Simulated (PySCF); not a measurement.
**MP2/6-31G(d) (spherical functions) run of C2H6BClO (SMILES COB(C)Cl)**

What is the vertical singlet–triplet gap of C2H6BClO at MP2/6-31G* (spherical functions)? The job is set up through a Python script.

The results are computed with PySCF 2.14.0.

9 further runs of the same task are left out: 7 that didn't finish, 2 set aside as unsound or not needed.

### 1 The structure to begin with

C2H6BClO has 11 atoms, charge 0, and is taken as a singlet. As SMILES, `COB(C)Cl`. The coordinates come from a PBE0-D4/def2-TZVP relaxation. This is one conformer, not always the lowest.

Bond lengths: C1–O2 1.411 Å, O2–B3 1.341 Å, B3–C4 1.564 Å, B3–Cl5 1.779 Å, C1–H6 1.091 Å, C1–H7 1.092 Å, C1–H8 1.091 Å, C4–H9 1.091 Å, C4–H10 1.092 Å, C4–H11 1.095 Å. Some angles: C1–O2–B3 125.5°, O2–B3–C4 127.7°, O2–B3–Cl5 114.2°, C4–B3–Cl5 118.0°, O2–C1–H6 108.3°, O2–C1–H7 108.9°, O2–C1–H8 112.5°, B3–C4–H9 115.1°, B3–C4–H10 110.3°, B3–C4–H11 108.9°.

### 2 The energy at MP2/6-31G(d) (spherical functions)

Contents of start.xyz:

```xyz
11
C2H6BClO
C     -1.359300     0.599000     0.812200
O     -0.496600     1.102000    -0.184100
B      0.556600     0.452600    -0.701500
C      1.075200    -0.976400    -0.333600
Cl     1.418100     1.353700    -1.970200
H     -1.441700     1.345400     1.603800
H     -2.347500     0.439000     0.376400
H     -1.001000    -0.339200     1.239700
H      0.644200    -1.405300     0.572000
H      2.162600    -0.969900    -0.231800
H      0.854500    -1.658000    -1.162200
```

Contents of job.py:

```python
# COB(C)Cl
from pyscf import gto, scf, mp

molecule = gto.Mole()
molecule.atom = 'start.xyz'
molecule.max_memory = 40
molecule.verbose = 4
molecule.basis = '6-31g*'
molecule.build()

calc0 = scf.RHF(molecule)
calc0.conv_tol = 1e-08
calc0.direct_scf_tol = 1e-08
calc0.max_cycle = 60
calc0.kernel()

pt = mp.MP2(calc0, frozen=9).run()
e_final = pt.e_tot
print('E(%s) = %.9f' % ('MP2', e_final))
```

Command:

```bash
$ OMP_NUM_THREADS=1 python job.py
```

Output:

```text
PySCF version 2.14.0

[INPUT] num. atoms = 11
[INPUT] num. electrons = 48
[INPUT] charge = 0
[INPUT] spin (= nelec alpha-beta = 2S) = 0
[INPUT] symmetry False subgroup None
[INPUT] Mole.unit = angstrom
[INPUT] Symbol           X                Y                Z      unit          X                Y                Z       unit  Magmom
[INPUT]  1 C     -1.359300000000   0.599000000000   0.812200000000 AA   -2.568704721121   1.131945948614   1.534835558372 Bohr   0.0
[INPUT]  2 O     -0.496600000000   1.102000000000  -0.184100000000 AA   -0.938437993459   2.082478189271  -0.347898579532 Bohr   0.0
[INPUT]  3 B      0.556600000000   0.452600000000  -0.701500000000 AA    1.051821560933   0.855290043978  -1.325642876382 Bohr   0.0
[INPUT]  4 C      1.075200000000  -0.976400000000  -0.333600000000 AA    2.031833529132  -1.845128588025  -0.630412635155 Bohr   0.0
[INPUT]  5 Cl     1.418100000000   1.353700000000  -1.970200000000 AA    2.679820617246   2.558122254824  -3.723138410618 Bohr   0.0
[INPUT]  6 H     -1.441700000000   1.345400000000   1.603800000000 AA   -2.724418153785   2.542437527990   3.030742758577 Bohr   0.0
[INPUT]  7 H     -2.347500000000   0.439000000000   0.376400000000 AA   -4.436132077416   0.829589768684   0.711292913286 Bohr   0.0
[INPUT]  8 H     -1.001000000000  -0.339200000000   1.239700000000 AA   -1.891615850690  -0.640995101452   2.342693476623 Bohr   0.0
[INPUT]  9 H      0.644200000000  -1.405300000000   0.572000000000 AA    1.217361569445  -2.655632122851   1.080923343251 Bohr   0.0
[INPUT] 10 H      2.162600000000  -0.969900000000  -0.231800000000 AA    4.086721716984  -1.832845368216  -0.438038515674 Bohr   0.0
[INPUT] 11 H      0.854500000000  -1.658000000000  -1.162200000000 AA    1.614770973441  -3.133165914529  -2.196239701970 Bohr   0.0

nuclear repulsion = 208.105957949109
number of shells = 44
number of NR pGTOs = 183
number of NR cGTOs = 86
basis = 6-31g*
ecp = {}

******** <class 'pyscf.scf.hf.RHF'> ********
method = RHF
initial guess = minao
damping factor = 0
level_shift factor = 0
DIIS = <class 'pyscf.scf.diis.CDIIS'>
diis_start_cycle = 1
diis_space = 8
diis_damp = 0
SCF conv_tol = 1e-08
SCF conv_tol_grad = None
SCF max_cycles = 60
direct_scf = True
direct_scf_tol = 1e-08
Set gradient conv threshold to 0.0001
Initial guess from minao.
init E= -639.077033902186
  HOMO = -0.35919725989356  LUMO = 0.0854403848340763  gap/eV = 12.09921
cycle= 1 E= -638.268224517638  delta_E= 0.809  |g|= 0.548  |ddm|= 2.75
  HOMO = -0.4116271521975  LUMO = 0.142911667218176  gap/eV = 15.08977
cycle= 2 E= -638.335406143076  delta_E= -0.0672  |g|= 0.275  |ddm|= 0.649
  HOMO = -0.430693751373587  LUMO = 0.161442845371524  gap/eV = 16.11286
cycle= 3 E= -638.350400437988  delta_E= -0.015  |g|= 0.0608  |ddm|= 0.222
  HOMO = -0.436192089808134  LUMO = 0.167096126289347  gap/eV = 16.41631
cycle= 4 E= -638.351492962457  delta_E= -0.00109  |g|= 0.0153  |ddm|= 0.074
  HOMO = -0.434564659202624  LUMO = 0.16474410111408  gap/eV = 16.30802
cycle= 5 E= -638.351570279256  delta_E= -7.73e-05  |g|= 0.00298  |ddm|= 0.024
  HOMO = -0.434775166643704  LUMO = 0.165154363970459  gap/eV = 16.32491
cycle= 6 E= -638.351576116038  delta_E= -5.84e-06  |g|= 0.000765  |ddm|= 0.00891
  HOMO = -0.434911924151262  LUMO = 0.16508181224194  gap/eV = 16.32666
cycle= 7 E= -638.35157645181  delta_E= -3.36e-07  |g|= 0.000237  |ddm|= 0.0025
  HOMO = -0.434895401095961  LUMO = 0.165127605843525  gap/eV = 16.32746
cycle= 8 E= -638.351576545921  delta_E= -9.41e-08  |g|= 6.8e-05  |ddm|= 0.000631
  HOMO = -0.43489437401167  LUMO = 0.165125359529934  gap/eV = 16.32737
cycle= 9 E= -638.351576404496  delta_E= 1.41e-07  |g|= 1.5e-05  |ddm|= 0.000187
  HOMO = -0.434895667609311  LUMO = 0.16512498343452  gap/eV = 16.32739
cycle= 10 E= -638.351576216375  delta_E= 1.88e-07  |g|= 4.54e-06  |ddm|= 3.47e-05
  HOMO = -0.434894565702812  LUMO = 0.165124952285606  gap/eV = 16.32736
cycle= 11 E= -638.351576110799  delta_E= 1.06e-07  |g|= 2.73e-06  |ddm|= 1.19e-05
  HOMO = -0.434894486455534  LUMO = 0.165125111714634  gap/eV = 16.32736
cycle= 12 E= -638.35157715678  delta_E= -1.05e-06  |g|= 4.4e-06  |ddm|= 7.42e-06
  HOMO = -0.434894455156223  LUMO = 0.165125102507938  gap/eV = 16.32736
cycle= 13 E= -638.351576396957  delta_E= 7.6e-07  |g|= 4.37e-06  |ddm|= 3.48e-07
  HOMO = -0.434894461211556  LUMO = 0.165125110301283  gap/eV = 16.32736
cycle= 14 E= -638.351576503923  delta_E= -1.07e-07  |g|= 5.07e-06  |ddm|= 4.55e-07
  HOMO = -0.434894464554167  LUMO = 0.165125081181596  gap/eV = 16.32736
cycle= 15 E= -638.351577119359  delta_E= -6.15e-07  |g|= 5.54e-06  |ddm|= 3.79e-06
  HOMO = -0.434894486397539  LUMO = 0.165125105501335  gap/eV = 16.32736
cycle= 16 E= -638.351577529506  delta_E= -4.1e-07  |g|= 6.1e-06  |ddm|= 2.75e-06
  HOMO = -0.434894486219671  LUMO = 0.165125091281571  gap/eV = 16.32736
cycle= 17 E= -638.351577130598  delta_E= 3.99e-07  |g|= 5.97e-06  |ddm|= 1.52e-06
  HOMO = -0.434894525247009  LUMO = 0.165125106426507  gap/eV = 16.32737
cycle= 18 E= -638.35157727911  delta_E= -1.49e-07  |g|= 5.96e-06  |ddm|= 2.68e-06
  HOMO = -0.434894524564323  LUMO = 0.165125121241952  gap/eV = 16.32737
cycle= 19 E= -638.351578619342  delta_E= -1.34e-06  |g|= 7.04e-06  |ddm|= 1.18e-06
  HOMO = -0.434894480484305  LUMO = 0.165125155584461  gap/eV = 16.32737
cycle= 20 E= -638.351579056138  delta_E= -4.37e-07  |g|= 9.5e-06  |ddm|= 8.33e-06
  HOMO = -0.434894469093404  LUMO = 0.165125212449931  gap/eV = 16.32737
cycle= 21 E= -638.351579153892  delta_E= -9.78e-08  |g|= 9.91e-06  |ddm|= 5.74e-06
  HOMO = -0.43489448948202  LUMO = 0.165125113801106  gap/eV = 16.32737
cycle= 22 E= -638.351578876365  delta_E= 2.78e-07  |g|= 8.55e-06  |ddm|= 1.45e-05
  HOMO = -0.434894505124149  LUMO = 0.165125187446365  gap/eV = 16.32737
cycle= 23 E= -638.351578570628  delta_E= 3.06e-07  |g|= 8.57e-06  |ddm|= 6.74e-06
  HOMO = -0.434894497316164  LUMO = 0.165125194890447  gap/eV = 16.32737
cycle= 24 E= -638.351578807456  delta_E= -2.37e-07  |g|= 9.78e-06  |ddm|= 9.27e-06
  HOMO = -0.434894511674686  LUMO = 0.165125170890448  gap/eV = 16.32737
cycle= 25 E= -638.35157878699  delta_E= 2.05e-08  |g|= 9.38e-06  |ddm|= 4.07e-06
  HOMO = -0.434894527651355  LUMO = 0.165125146807047  gap/eV = 16.32737
cycle= 26 E= -638.351578531055  delta_E= 2.56e-07  |g|= 8.71e-06  |ddm|= 2.56e-06
  HOMO = -0.434894621629564  LUMO = 0.165125024670382  gap/eV = 16.32737
cycle= 27 E= -638.35157852813  delta_E= 2.92e-09  |g|= 8.11e-06  |ddm|= 1.25e-05
  HOMO = -0.434894582778612  LUMO = 0.165125166795104  gap/eV = 16.32737
Extra cycle  E= -638.351577952621  delta_E= 5.76e-07  |g|= 5.34e-06  |ddm|= 3.05e-05
converged SCF energy = -638.351577952621

******** <class 'pyscf.mp.mp2.RMP2'> ********
nocc = 15, nmo = 77
frozen orbitals 9

E(RMP2) = -638.988288658814  E_corr = -0.636710706192921
E(SCS-RMP2) = -638.976245605551  E_corr = -0.624667652929232
E_corr(same-spin) = -0.160829070579547
E_corr(oppo-spin) = -0.475881635613375
E(MP2) = -638.988288659
```

Run time: 11 s. Hardware: 1 thread of Intel Xeon 6975P-C (Granite Rapids), shared host; peak memory 0.17 GiB.

### 3 The triplet, same level

Contents of calc.py:

```python
from pyscf import gto, scf, mp

mol = gto.M(
    atom='''
C     -2.568705     1.131946     1.534836
O     -0.938438     2.082478    -0.347899
B      1.051822     0.855290    -1.325643
C      2.031834    -1.845129    -0.630413
Cl     2.679821     2.558122    -3.723138
H     -2.724418     2.542438     3.030743
H     -4.436132     0.829590     0.711293
H     -1.891616    -0.640995     2.342693
H      1.217362    -2.655632     1.080923
H      4.086722    -1.832845    -0.438039
H      1.614771    -3.133166    -2.196240
''',
    spin=2,
    unit='bohr',
    max_memory=40,
    verbose=4,
    basis='6-31g*',
    charge=0,
)

calc0 = scf.UHF(mol)
calc0.conv_tol = 1e-08
calc0.direct_scf_tol = 1e-10
calc0.max_cycle = 60
calc0.kernel()

pt = mp.MP2(calc0, frozen=9).run()
e_tot = pt.e_tot
print('E = %.10f Eh' % e_tot)
```

Command:

```bash
$ OMP_NUM_THREADS=1 python calc.py
```

Output:

```text
PySCF version 2.14.0

[INPUT] num. atoms = 11
[INPUT] num. electrons = 48
[INPUT] charge = 0
[INPUT] spin (= nelec alpha-beta = 2S) = 2
[INPUT] symmetry False subgroup None
[INPUT] Mole.unit = bohr
[INPUT] Symbol           X                Y                Z      unit          X                Y                Z       unit  Magmom
[INPUT]  1 C     -1.359300147576   0.599000027192   0.812200233700 AA   -2.568705000000   1.131946000000   1.534836000000 Bohr   0.0
[INPUT]  2 O     -0.496600003461   1.101999899842  -0.184100222502 AA   -0.938438000000   2.082478000000  -0.347899000000 Bohr   0.0
[INPUT]  3 B      0.556600232344   0.452599976728  -0.701500065416 AA    1.051822000000   0.855290000000  -1.325643000000 Bohr   0.0
[INPUT]  4 C      1.075200249172  -0.976400218008  -0.333600193068 AA    2.031834000000  -1.845129000000  -0.630413000000 Bohr   0.0
[INPUT]  5 Cl     1.418100202545   1.353699865153  -1.970199782710 AA    2.679821000000   2.558122000000  -3.723138000000 Bohr   0.0
[INPUT]  6 H     -1.441699918620   1.345400249777   1.603800127755 AA   -2.724418000000   2.542438000000   3.030743000000 Bohr   0.0
[INPUT]  7 H     -2.347499959033   0.439000122407   0.376400045887 AA   -4.436132000000   0.829590000000   0.711293000000 Bohr   0.0
[INPUT]  8 H     -1.001000079012  -0.339199946314   1.239699747782 AA   -1.891616000000  -0.640995000000   2.342693000000 Bohr   0.0
[INPUT]  9 H      0.644200227840  -1.405299934990   0.571999818359 AA    1.217362000000  -2.655632000000   1.080923000000 Bohr   0.0
[INPUT] 10 H      2.162600149765  -0.969899805149  -0.231800256294 AA    4.086722000000  -1.832845000000  -0.438039000000 Bohr   0.0
[INPUT] 11 H      0.854500014054  -1.658000045229  -1.162200157711 AA    1.614771000000  -3.133166000000  -2.196240000000 Bohr   0.0

nuclear repulsion = 208.105955449137
number of shells = 44
number of NR pGTOs = 183
number of NR cGTOs = 86
basis = 6-31g*
ecp = {}

[... 20 lines left out ...]
[... the frontier-level lines of each cycle are left out ...]
[... 5 lines left out ...]
[... 44 lines left out ...]
cycle= 13 E= -638.065118216637  delta_E= -1.93e-05  |g|= 0.000957  |ddm|= 0.0182
cycle= 14 E= -638.065120256975  delta_E= -2.04e-06  |g|= 0.000839  |ddm|= 0.00814
cycle= 15 E= -638.065123727268  delta_E= -3.47e-06  |g|= 0.000254  |ddm|= 0.00662
cycle= 16 E= -638.065124128804  delta_E= -4.02e-07  |g|= 0.000116  |ddm|= 0.00216
cycle= 17 E= -638.065124188461  delta_E= -5.97e-08  |g|= 6.87e-05  |ddm|= 0.000938
cycle= 18 E= -638.065124204289  delta_E= -1.58e-08  |g|= 2.69e-05  |ddm|= 0.000362
cycle= 19 E= -638.065124207171  delta_E= -2.88e-09  |g|= 1.44e-05  |ddm|= 0.000128
Extra cycle  E= -638.065124208635  delta_E= -1.46e-09  |g|= 9.96e-06  |ddm|= 3.01e-05
converged SCF energy = -638.065124208635  <S^2> = 2.0136686  2S+1 = 3.0090986

******** <class 'pyscf.mp.ump2.UMP2'> ********
nocc = (np.int64(16), np.int64(14)), nmo = (77, 77)
frozen orbitals 9
E(UMP2) = -638.700091366208  E_corr = -0.634967157573508
E(SCS-UMP2) = -638.684459728803  E_corr = -0.619335520167857
E_corr(same-spin) = -0.164567387215791
E_corr(oppo-spin) = -0.470399770357716
E = -638.7000913662 Eh
```

Run time: 18 s. Hardware: 1 thread of Intel Xeon 6975P-C (Granite Rapids), shared host; peak memory 0.18 GiB.

### 4 Outcome

At MP2/6-31G* (spherical functions), 9 core orbitals frozen:

| quantity | value |
| --- | --- |
| singlet: total energy | -638.98829 Eh |
| singlet: dipole moment (Hartree–Fock density) | 3.62 D |
| singlet: HOMO energy (Hartree–Fock orbitals) | -11.83 eV |
| singlet: LUMO energy (Hartree–Fock orbitals) | 4.49 eV |
| singlet: HOMO–LUMO gap (Hartree–Fock orbitals) | 16.33 eV |
| singlet: correlation energy (9 core orbitals frozen) | -636.7 mEh |
| triplet: total energy | -638.70009 Eh |
| triplet: dipole moment (Hartree–Fock density) | 4.98 D |
| triplet: HOMO energy (Hartree–Fock orbitals) (highest over α and β) | -4.74 eV |
| triplet: LUMO energy (Hartree–Fock orbitals) (lowest over α and β) | -2.75 eV |
| triplet: correlation energy (9 core orbitals frozen) | -635.0 mEh |
| triplet: ⟨S²⟩ of the reference determinant | 2.014 |
| vertical energy of the triplet above the singlet | 7.842 eV |

In words: At this shape the triplet lies 7.84 eV (181 kcal/mol) above the singlet. Mulliken charges (singlet) of the mean-field density run from -0.75 on C4 to +0.66 on B3; they depend strongly on the basis.
